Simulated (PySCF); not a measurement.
# Tl⁺: excitation energy in aug-cc-pwCVTZ-DK3

Wanted: the excitation energy of thallium, up a ladder of methods.

The numbers are computed with PySCF 2.14.0 (unrestricted determinants in a Gaussian basis, no spin-orbit coupling in the energies), except any that are marked as measured or tabulated.

### Step 1. The atom as given

```
Element                   : thallium (Z = 81)
Basis                     : aug-cc-pwCVTZ-DK3 (11s10p8d5f1g, 125 functions)
Hamiltonian               : scalar relativity by spin-free X2C-1e
State 1                   : Tl⁺: [Xe] 4f14 5d10 6s1 6p1, high-spin 3P determinant (an excited configuration)
Needed too, but not shown : Tl⁺ [Xe] 4f14 5d10 6s2 (1S)
Methods                   : TPSSh, B3LYP
```

The outer shells:

Tl+ [Xe] 4f14 5d10 6s1 6p1
```
[Xe] core
4f [↑↓][↑↓][↑↓][↑↓][↑↓][↑↓][↑↓]
5d [↑↓][↑↓][↑↓][↑↓][↑↓]
6s [↑ ]
6p [↑ ][  ][  ]
```

One driver process ran all states and methods and kept the integrals in memory. Each run is shown as the PySCF script that is equivalent to it; the logs are those of the runs themselves. The driver starts from symmetry-adapted Hartree-Fock orbitals, holds the occupation by maximum overlap and uses a logarithmic radial grid for functionals, so a plain start would take other cycles.

The integrals over 125 functions and the set-up took 73 s of CPU time.

### Step 2. Tl⁺ [Xe] 4f14 5d10 6s1 6p1

Level: TPSSh.

input.py

```python
from pyscf import gto, scf, dft, mp, cc
import basis_set_exchange as bse
mol = gto.M(atom="Tl 0 0 0", charge=1, spin=2, symmetry="D2h",
            basis=gto.basis.parse(bse.get_basis("aug-cc-pwCVTZ-DK3", elements=["Tl"], fmt="nwchem")),
            nucmod="G")
mf = dft.UKS(mol, xc="TPSSH").sfx2c1e()
mf.irrep_nelec = {'Ag': (12, 11), 'B1g': (3, 3), 'B2g': (3, 3), 'B3g': (3, 3), 'Au': (1, 1), 'B1u': (6, 6), 'B2u': (7, 6), 'B3u': (6, 6)}
mf.kernel()
```

What it wrote:

```text
damping factor = 0
level_shift factor = 0
DIIS = <class 'pyscf.scf.diis.CDIIS'>
diis_start_cycle = 1
diis_space = 10
diis_damp = 0
SCF conv_tol = 1e-09
SCF conv_tol_grad = None
number electrons alpha = 41  beta = 39
XC functionals = TPSSH
    V. N. Staroverov, G. E. Scuseria, J. Tao, and J. P. Perdew.,  J. Chem. Phys. 119, 12129 (2003)
cycle= 1 E= -20246.5478896144  delta_E= -0.0186  |g|= 0.24  |ddm|= 0.716
cycle= 2 E= -20246.5472132574  delta_E= 0.000676  |g|= 0.228  |ddm|= 0.274
cycle= 3 E= -20246.55138858  delta_E= -0.00418  |g|= 0.0204  |ddm|= 0.132
cycle= 4 E= -20246.5514596119  delta_E= -7.1e-05  |g|= 0.000811  |ddm|= 0.0244
cycle= 5 E= -20246.5514599616  delta_E= -3.5e-07  |g|= 0.000194  |ddm|= 0.00334
cycle= 6 E= -20246.5514599769  delta_E= -1.53e-08  |g|= 1.6e-05  |ddm|= 0.000578
cycle= 7 E= -20246.551459977  delta_E= -1.38e-10  |g|= 3.36e-06  |ddm|= 4.62e-05
converged SCF energy = -20246.551459977  <S^2> = 2.0019278  2S+1 = 3.0012849
```

CPU time 29 s on a shared host, the integrals not counted.

The occupied shells:

```
shell  electrons  mean orbital energy (eV)  spread (eV)  rms radius (bohr)
 1s α          1                  -85373.4            0             0.0184
 1s β          1                  -85373.3            0             0.0184
 2s α          1                  -15223.6            0             0.0743
 2s β          1                  -15223.6            0             0.0743
 2p α          3                  -13161.4        0.026             0.0683
 2p β          3                  -13161.4        0.046             0.0683
 3s α          1                   -3651.5            0              0.189
 3s β          1                   -3651.5            0              0.189
 3p α          3                   -3052.8        0.088              0.192
 3p β          3                   -3052.7        0.102              0.192
 3d α          5                   -2401.5        0.082              0.176
 3d β          5                   -2401.5        0.090              0.176
 4s α          1                   -827.34            0              0.416
 4s β          1                   -827.30            0              0.416
 4p α          3                   -629.29        0.165              0.444
 4p β          3                   -629.25        0.185              0.444
 4d α          5                   -388.39        0.168              0.473
 4d β          5                   -388.35        0.182              0.473
 5s α          1                   -142.25            0              0.933
 5s β          1                   -142.14            0              0.933
 4f α          7                   -125.72        0.179              0.513
 4f β          7                   -125.67        0.198              0.513
 5p α          3                   -87.834        0.268               1.07
 5p β          3                   -87.729        0.359               1.07
 5d α          5                   -25.526        0.315               1.48
 5d β          5                   -25.057        0.515               1.48
 6s α          1                   -18.451            0               2.51
 6p α          1                   -10.093            0               3.34
```

⟨S²⟩ = 2.002, ⟨L²⟩ = 2.02.

Spin-orbit coupling, absent here, splits the open shell strongly.

Level: B3LYP.

input.py, as changed from the run before:

```diff
@@ -5,3 +5,3 @@
             nucmod="G")
-mf = dft.UKS(mol, xc="TPSSH").sfx2c1e()
+mf = dft.UKS(mol, xc="B3LYP").sfx2c1e()
 mf.irrep_nelec = {'Ag': (12, 11), 'B1g': (3, 3), 'B2g': (3, 3), 'B3g': (3, 3), 'Au': (1, 1), 'B1u': (6, 6), 'B2u': (7, 6), 'B3u': (6, 6)}
```

What it wrote:

```text
damping factor = 0
level_shift factor = 0
DIIS = <class 'pyscf.scf.diis.CDIIS'>
diis_start_cycle = 1
diis_space = 10
diis_damp = 0
SCF conv_tol = 1e-09
SCF conv_tol_grad = None
number electrons alpha = 41  beta = 39
XC functionals = B3LYP
    P. J. Stephens, F. J. Devlin, C. F. Chabalowski, and M. J. Frisch.,  J. Phys. Chem. 98, 11623 (1994)
cycle= 1 E= -20247.6241935075  delta_E= -0.0202  |g|= 0.203  |ddm|= 0.78
cycle= 2 E= -20247.6237923949  delta_E= 0.000401  |g|= 0.192  |ddm|= 0.251
cycle= 3 E= -20247.6268764235  delta_E= -0.00308  |g|= 0.015  |ddm|= 0.114
cycle= 4 E= -20247.6269136359  delta_E= -3.72e-05  |g|= 0.000832  |ddm|= 0.019
cycle= 5 E= -20247.6269140744  delta_E= -4.38e-07  |g|= 0.000194  |ddm|= 0.00205
cycle= 6 E= -20247.6269140992  delta_E= -2.48e-08  |g|= 2.18e-05  |ddm|= 0.000553
cycle= 7 E= -20247.6269140996  delta_E= -3.71e-10  |g|= 3.67e-06  |ddm|= 6.37e-05
converged SCF energy = -20247.6269140996  <S^2> = 2.0010482  2S+1 = 3.0006987
```

It used 15 s of CPU time after the integrals (shared host).

Radial density 4πr²ρ of Tl⁺ at B3LYP, without picture-change correction:

```
r (bohr)  density  spin density
0.000251     3.28         0.000
0.000423     6.67         0.001
0.000711     13.2         0.001
 0.00120     25.1         0.002
 0.00201     44.9         0.004
 0.00338     73.5         0.006
 0.00569      104         0.008
 0.00958      118         0.007
  0.0161      104         0.004
  0.0271      108         0.010
  0.0456      151         0.018
  0.0766      124        -0.008
   0.129      141         0.034
   0.217     89.5         0.003
   0.365     95.0         0.035
   0.614     38.0         0.133
    1.03     20.6        -0.058
    1.74     5.96         0.686
    2.92     1.07         0.722
    4.91    0.105         0.102
    8.26  0.00123         0.001
```

### Step 3. The energy differences

Excitation energy: Tl⁺ [Xe] 4f14 5d10 6s2 (1S) → Tl⁺ [Xe] 4f14 5d10 6s1 6p1 (3P).

```
method  value (eV)  error (eV)
   UHF       5.632      -1.467
 TPSSh       7.186      +0.087
 B3LYP       7.340      +0.242
```

Reference: 7.098 eV (measured; NIST levels, between the centres of gravity of the two terms).

The differences also use runs on Tl⁺ [Xe] 4f14 5d10 6s2 (1S), which are not shown here. The runs at UHF are not shown; their differences are listed all the same.

### Step 4. Outcome

| quantity | value |
| --- | --- |
| excitation energy, Tl⁺ → [Xe] 4f14 5d10 6s1 6p1 | UHF 5.632, B3LYP 7.340 eV; reference 7.098 |

Accuracy by level (over 1 difference):

```
method  mean absolute miss against the measured value (with the measured fine structure taken into account where it is known) (eV)
   UHF                                                                                                                       1.467
 TPSSh                                                                                                                       0.087
 B3LYP                                                                                                                       0.242
```

In words: TPSSh lands nearest to the measured value (off by 0.09 eV); UHF misses by most (1.47 eV). The basis is finite, and no extrapolation was made.
